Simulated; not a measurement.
# LiMgSbPt: one candidate structure, part 4 of 4

Aim: relax LiMgSbPt from this start, LaNiPO type (P4/nmm, No. 129), and see where it ends.

DFT PBE, scalar-relativistic, plane waves, PAW. The steps go on from the part before.

### 5 Variant: occupations.method tetrahedron_uncorrected, width left out

input.yaml

```yaml
crystal:
  lattice:
    - [4.8960637475, 0.0, 0.0]
    - [0.0, 4.8960637475, 0.0]
    - [0.0, 0.0, 5.9895395632]
  atoms:
    - { symbol: Li, position: [0.0, 0.0, 0.5] }
    - { symbol: Li, position: [0.5, 0.5, 0.5] }
    - { symbol: Mg, position: [0.5, 0.0, 0.2191358758] }
    - { symbol: Mg, position: [0.0, 0.5, 0.7808641242] }
    - { symbol: Sb, position: [0.5, 0.0, 0.7331227349] }
    - { symbol: Sb, position: [0.0, 0.5, 0.2668772651] }
    - { symbol: Pt, position: [0.0, 0.0, 0.0] }
    - { symbol: Pt, position: [0.5, 0.5, 0.0] }
basis:
  ecutwfc: 420
kpoints:
  mp_grid: { grid: [10, 10, 6] }
hamiltonian:
  xc: pbe
scf:
  occupations: { method: tetrahedron_uncorrected }
output:
  forces: true
  eigenvalues: true
  stress: true
```

On the command line:

```console
$ dft run input.yaml --threads 1 --pin off --max-ram 2560MiB --backend cpu --events-out ev --progress --plain --runs-dir out
```

The program printed (excerpt; [...] marks lines left out):

```text
Warning: RAYON_NUM_THREADS=1 ignored (pool sized by the plan → 1); use --threads N
[...]
Pseudopotentials: kind: paw
Pseudopotential: Li, paw, valence charge 3, recommended cutoff 420 eV (normal), Li.paw
Pseudopotential: Mg, paw, valence charge 10, recommended cutoff 420 eV (normal), Mg.paw
Pseudopotential: Sb, paw, valence charge 15, recommended cutoff 420 eV (normal), Sb.paw
[...]
  atom   5  Sb     0.00000000     0.00000000    -0.02089867
  atom   6  Sb     0.00000000     0.00000000     0.02089867
  atom   7  Pt     0.00000000     0.00000000    -0.00000000
  atom   8  Pt     0.00000000     0.00000000     0.00000000
[...]
--- Stress (GPa, compression-positive) ---
       -0.081380       0.000000       0.000000
        0.000000      -0.081380       0.000000
        0.000000       0.000000      -0.017269
  P = ⅓ Tr σ = -0.0600 GPa (-0.600 kbar)
--- Band table (eV; the first three rows and the last of 84) ---
[...]
```

It took 48 s on 1 thread of Arm Neoverse V1, shared host; peak memory 0.7 GiB.

```csv
run,ending,energy change,pressure (GPa),gap (eV),force (eV/Å),cycles,time
step 4,converged,0,0.0,0.00,0.00,-,17 min
variant,converged,+0.7 meV/atom (σ→0),-0.1,0.00,0.02,7,48 s
```

Changing the smearing moves the energy by +0.7 meV/atom (σ→0 values), and the largest force goes from 0.00 to 0.02 eV/Å.

### 6 Results

What follows sums up all 4 parts. Changes of volume or cell count from the first structure of part 1.

Formation energies count from the elements, computed with the same settings in runs not shown here.

```
                          quantity                                                                      value
                              cell  a = 4.896 Å, b = 4.896 Å, c = 5.990 Å, α = 90.00°, β = 90.00°, γ = 90.00°
                       space group                                                           P4/nmm (No. 129)
                            volume                                                              17.95 Å³/atom
                   gap on the mesh                                                               none (metal)
formation energy from the elements                                                             -0.476 eV/atom
```

In words: The space group stayed P4/nmm, and from the first guess the volume went from 17.50 to 17.95 Å³/atom. With -0.48 eV/atom it lies under the elements, which doesn't yet make it stable against other compounds of them. Spin-orbit coupling is left out for Pt, Sb.
